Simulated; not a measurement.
# CCSD/def2-SVP run of CH5FOSi (SMILES CO[SiH2]F)

Aim: the energy change on altering one bond length of CH5FOSi at CCSD/def2-SVP, from 2 runs. 

Program for the calculation: unnamed code.

128 further runs of the same task are left out: 128 set aside as unsound or not needed. Runs told in other sessions of the task aren't counted.

## (1) The system as given

CH5FOSi: 9 atoms, total charge 0, spin state singlet. SMILES: `CO[SiH2]F`. The shape is that of a PBE0-D4/def2-TZVP optimisation. This is one conformer, not always the lowest.

Bond lengths: C1–O2 1.412 Å, O2–Si3 1.623 Å, Si3–F4 1.598 Å, C1–H5 1.094 Å, C1–H6 1.091 Å, C1–H7 1.096 Å, Si3–H8 1.474 Å, Si3–H9 1.483 Å. Some angles: C1–O2–Si3 125.2°, O2–Si3–F4 111.1°, O2–C1–H5 110.6°, O2–C1–H6 108.3°, O2–C1–H7 111.7°, O2–Si3–H8 106.8°, O2–Si3–H9 110.6°, F4–Si3–H8 108.2°, F4–Si3–H9 105.9°, H5–C1–H6 108.8°.

## (2) The energy at CCSD/def2-SVP

The input, input.yaml:

```yaml
crystal:
  periodic: [false, false, false]
  atoms:
    - {symbol: C, position_ang: [-0.280200, 1.150700, -0.688400]}
    - {symbol: O, position_ang: [-0.743600, -0.064200, -0.138000]}
    - {symbol: Si, position_ang: [0.168900, -1.127700, 0.679900]}
    - {symbol: F, position_ang: [1.202000, -1.865200, -0.290100]}
    - {symbol: H, position_ang: [0.189600, 0.979000, -1.660800]}
    - {symbol: H, position_ang: [-1.135900, 1.813600, -0.823000]}
    - {symbol: H, position_ang: [0.443400, 1.643500, -0.029000]}
    - {symbol: H, position_ang: [-0.748200, -2.141700, 1.231900]}
    - {symbol: H, position_ang: [0.992400, -0.434200, 1.700300]}
basis:
  gaussian:
    orbitals: def2-SVP
correlation:
  method: ccsd
  frozen_orbitals: {C: 1, F: 1, H: 0, O: 1, Si: 5}
accuracy: high
scf:
  omitted_lower_state_checks: [cluster_reference, increment]
```

Launch:

```bash
$ dft run input.yaml --threads 1 --pin off --max-ram 3480MiB --events-out events.jsonl --progress --plain --runs-dir runs
```

The program printed:

```text
Warning: RAYON_NUM_THREADS=1 ignored (pool sized by the plan → 1); use --threads N
Functional definition: HF
  name "HF"
  exchange = exact_x
  correlation = 0
these checks for a lower state are left out or cut short: cluster_reference, increment
1923 factors; integrals over basis functions are off by at most 3.8e-9 eV
mean field evaluation 1: about -13707.6696 eV, gradient 3.5e1 eV
mean field evaluation 2: about -13707.7625 eV, gradient 3.5e1 eV
mean field evaluation 4: about -13710.2643 eV, gradient 2.8e0 eV
mean field evaluation 8: about -13710.2921 eV, gradient 1.8e-1 eV
mean field evaluation 16: about -13710.2922 eV, gradient 1.4e-8 eV
mean field -13710.29221787 eV, -503.8439458370 hartree, gradient 1.4e-8 eV, S^2 0.000000; 0 other end points of the search recorded, 0 dependent functions left out
8 core orbitals not correlated: weight in the atoms' cores, before any rotation towards them, 1.000 or more for the frozen orbitals, at most 0.000 for the correlated occupied ones
reference -13710.29221787 eV, -503.8439458370 hartree; 13, 13 occupied and 64, 64 virtual orbitals, 1923 factors
second order -16.56210889 eV of doubles, -0.00000000 eV of singles
cycle   1  -17.05070325 eV  change   -4.9e-1 eV  update   9.1e-2
cycle   2  -17.46747502 eV  change   -4.2e-1 eV  update   2.5e-2
cycle   3  -17.57196471 eV  change   -1.0e-1 eV  update   1.3e-2
cycle   4  -17.56710340 eV  change    4.9e-3 eV  update   2.6e-3
cycle   5  -17.56668331 eV  change    4.2e-4 eV  update   1.0e-3
cycle   6  -17.56697797 eV  change   -2.9e-4 eV  update   3.1e-4
cycle   7  -17.56681175 eV  change    1.7e-4 eV  update   1.0e-4
cycle   8  -17.56676918 eV  change    4.3e-5 eV  update   3.1e-5
cycle   9  -17.56677957 eV  change   -1.0e-5 eV  update   9.6e-6
cycle  10  -17.56677963 eV  change   -5.4e-8 eV  update   3.2e-6
cycle  11  -17.56678005 eV  change   -4.2e-7 eV  update   1.1e-6
cycle  12  -17.56678110 eV  change   -1.1e-6 eV  update   3.7e-7
cycle  13  -17.56678134 eV  change   -2.4e-7 eV  update   1.4e-7
cycle  14  -17.56678150 eV  change   -1.5e-7 eV  update   6.0e-8
cycle  15  -17.56678154 eV  change   -3.9e-8 eV  update   3.0e-8
cycle  16  -17.56678176 eV  change   -2.2e-7 eV  update   1.0e-7
cycle  17  -17.56678178 eV  change   -2.6e-8 eV  update   2.2e-8
cycle  18  -17.56678180 eV  change   -1.3e-8 eV  update   5.6e-9
cycle  19  -17.56678180 eV  change  -8.5e-10 eV  update   2.0e-9
Total energy: -13727.85899967 eV, -504.4895131609 hartree
Checks for a lower state left out: cluster_reference, increment
```

Run time: 15 s. Hardware: 1 thread of Arm Neoverse V2, shared host; peak memory 0.48 GiB.

## (3) The distorted shape

The input, input.yaml:

```yaml
crystal:
  periodic: [false, false, false]
  atoms:
    - symbol: C
      position_ang: [-0.553946, 1.469745, -0.933766]
    - symbol: O
      position_ang: [-1.017346, 0.254845, -0.383366]
    - symbol: Si
      position_ang: [0.168900, -1.127700, 0.679900]
    - symbol: F
      position_ang: [1.202000, -1.865200, -0.290100]
    - symbol: H
      position_ang: [-0.084146, 1.298045, -1.906166]
    - symbol: H
      position_ang: [-1.409646, 2.132645, -1.068366]
    - symbol: H
      position_ang: [0.169654, 1.962545, -0.274366]
    - symbol: H
      position_ang: [-0.748200, -2.141700, 1.231900]
    - symbol: H
      position_ang: [0.992400, -0.434200, 1.700300]
basis:
  gaussian:
    orbitals: def2-SVP
correlation:
  method: ccsd
  frozen_orbitals: {C: 1, F: 1, H: 0, O: 1, Si: 5}
accuracy: high
scf:
  omitted_lower_state_checks: [cluster_reference, increment]
```

Launch:

```bash
$ dft run input.yaml --threads 1 --pin off --max-ram 3480MiB --events-out events.jsonl --progress --plain --runs-dir runs
```

The program printed:

```text
Warning: RAYON_NUM_THREADS=1 ignored (pool sized by the plan → 1); use --threads N
[... 4 set-up lines as earlier in the session ...]
these checks for a lower state are left out or cut short: cluster_reference, increment
1889 factors; integrals over basis functions are off by at most 8.4e-9 eV
mean field evaluation 1: about -13704.6794 eV, gradient 3.9e1 eV
mean field evaluation 2: about -13704.7650 eV, gradient 3.9e1 eV
mean field evaluation 4: about -13708.1741 eV, gradient 3.4e0 eV
mean field evaluation 8: about -13708.2223 eV, gradient 1.2e-1 eV
mean field evaluation 16: about -13708.2224 eV, gradient 1.6e-8 eV
mean field -13708.22240841 eV, -503.7678817423 hartree, gradient 1.6e-8 eV, S^2 0.000000; 0 other end points of the search recorded, 0 dependent functions left out
8 core orbitals not correlated: weight in the atoms' cores, before any rotation towards them, 1.000 or more for the frozen orbitals, at most 0.000 for the correlated occupied ones
reference -13708.22240841 eV, -503.7678817423 hartree; 13, 13 occupied and 64, 64 virtual orbitals, 1889 factors
second order -16.85170122 eV of doubles, -0.00000000 eV of singles
cycle   1  -17.22983941 eV  change   -3.8e-1 eV  update   1.1e-1
cycle   2  -17.69440911 eV  change   -4.6e-1 eV  update   3.3e-2
cycle   3  -17.83945523 eV  change   -1.5e-1 eV  update   2.0e-2
cycle   4  -17.83427513 eV  change    5.2e-3 eV  update   5.2e-3
cycle   5  -17.83196780 eV  change    2.3e-3 eV  update   2.8e-3
cycle   6  -17.83303536 eV  change   -1.1e-3 eV  update   9.4e-4
cycle   7  -17.83269225 eV  change    3.4e-4 eV  update   3.5e-4
cycle   8  -17.83255803 eV  change    1.3e-4 eV  update   1.0e-4
cycle   9  -17.83260113 eV  change   -4.3e-5 eV  update   4.4e-5
cycle  10  -17.83260562 eV  change   -4.5e-6 eV  update   1.7e-5
cycle  11  -17.83260652 eV  change   -9.0e-7 eV  update   8.5e-6
cycle  12  -17.83261349 eV  change   -7.0e-6 eV  update   3.2e-6
cycle  13  -17.83261417 eV  change   -6.7e-7 eV  update   1.4e-6
cycle  14  -17.83261529 eV  change   -1.1e-6 eV  update   4.9e-7
cycle  15  -17.83261526 eV  change    2.5e-8 eV  update   2.4e-7
cycle  16  -17.83261526 eV  change    2.8e-9 eV  update   1.3e-7
cycle  17  -17.83261521 eV  change    4.7e-8 eV  update   6.4e-8
cycle  18  -17.83261519 eV  change    2.2e-8 eV  update   3.9e-8
cycle  19  -17.83261515 eV  change    4.0e-8 eV  update   1.2e-7
cycle  20  -17.83261518 eV  change   -3.4e-8 eV  update   3.1e-8
cycle  21  -17.83261517 eV  change    1.1e-8 eV  update   1.1e-8
cycle  22  -17.83261518 eV  change   -4.3e-9 eV  update   4.5e-9
cycle  23  -17.83261518 eV  change   2.9e-11 eV  update   1.7e-9
Total energy: -13726.05502359 eV, -504.4232182627 hartree
Checks for a lower state left out: cluster_reference, increment
```

It took 17 s on 1 thread of Arm Neoverse V2, shared host; peak memory 0.48 GiB.

## (4) Results

Level: CCSD/def2-SVP, 8 core orbitals frozen.

| quantity | value |
| --- | --- |
| first shape: total energy | -504.48951 Eh |
| first shape: correlation energy (8 core orbitals frozen) | -645.6 mEh |
| first shape: T1 diagnostic | 0.011 |
| distorted shape: total energy | -504.42322 Eh |
| distorted shape: correlation energy (8 core orbitals frozen) | -655.3 mEh |
| distorted shape: T1 diagnostic | 0.015 |
| energy change with the O2–Si3 bond stretched from 1.623 to 2.109 Å | 1.804 eV |

With the O2–Si3 bond stretched from 1.623 to 2.109 Å the energy rises by 1.80 eV (42 kcal/mol). The first shape isn't relaxed at this level, so the change isn't measured from a minimum.
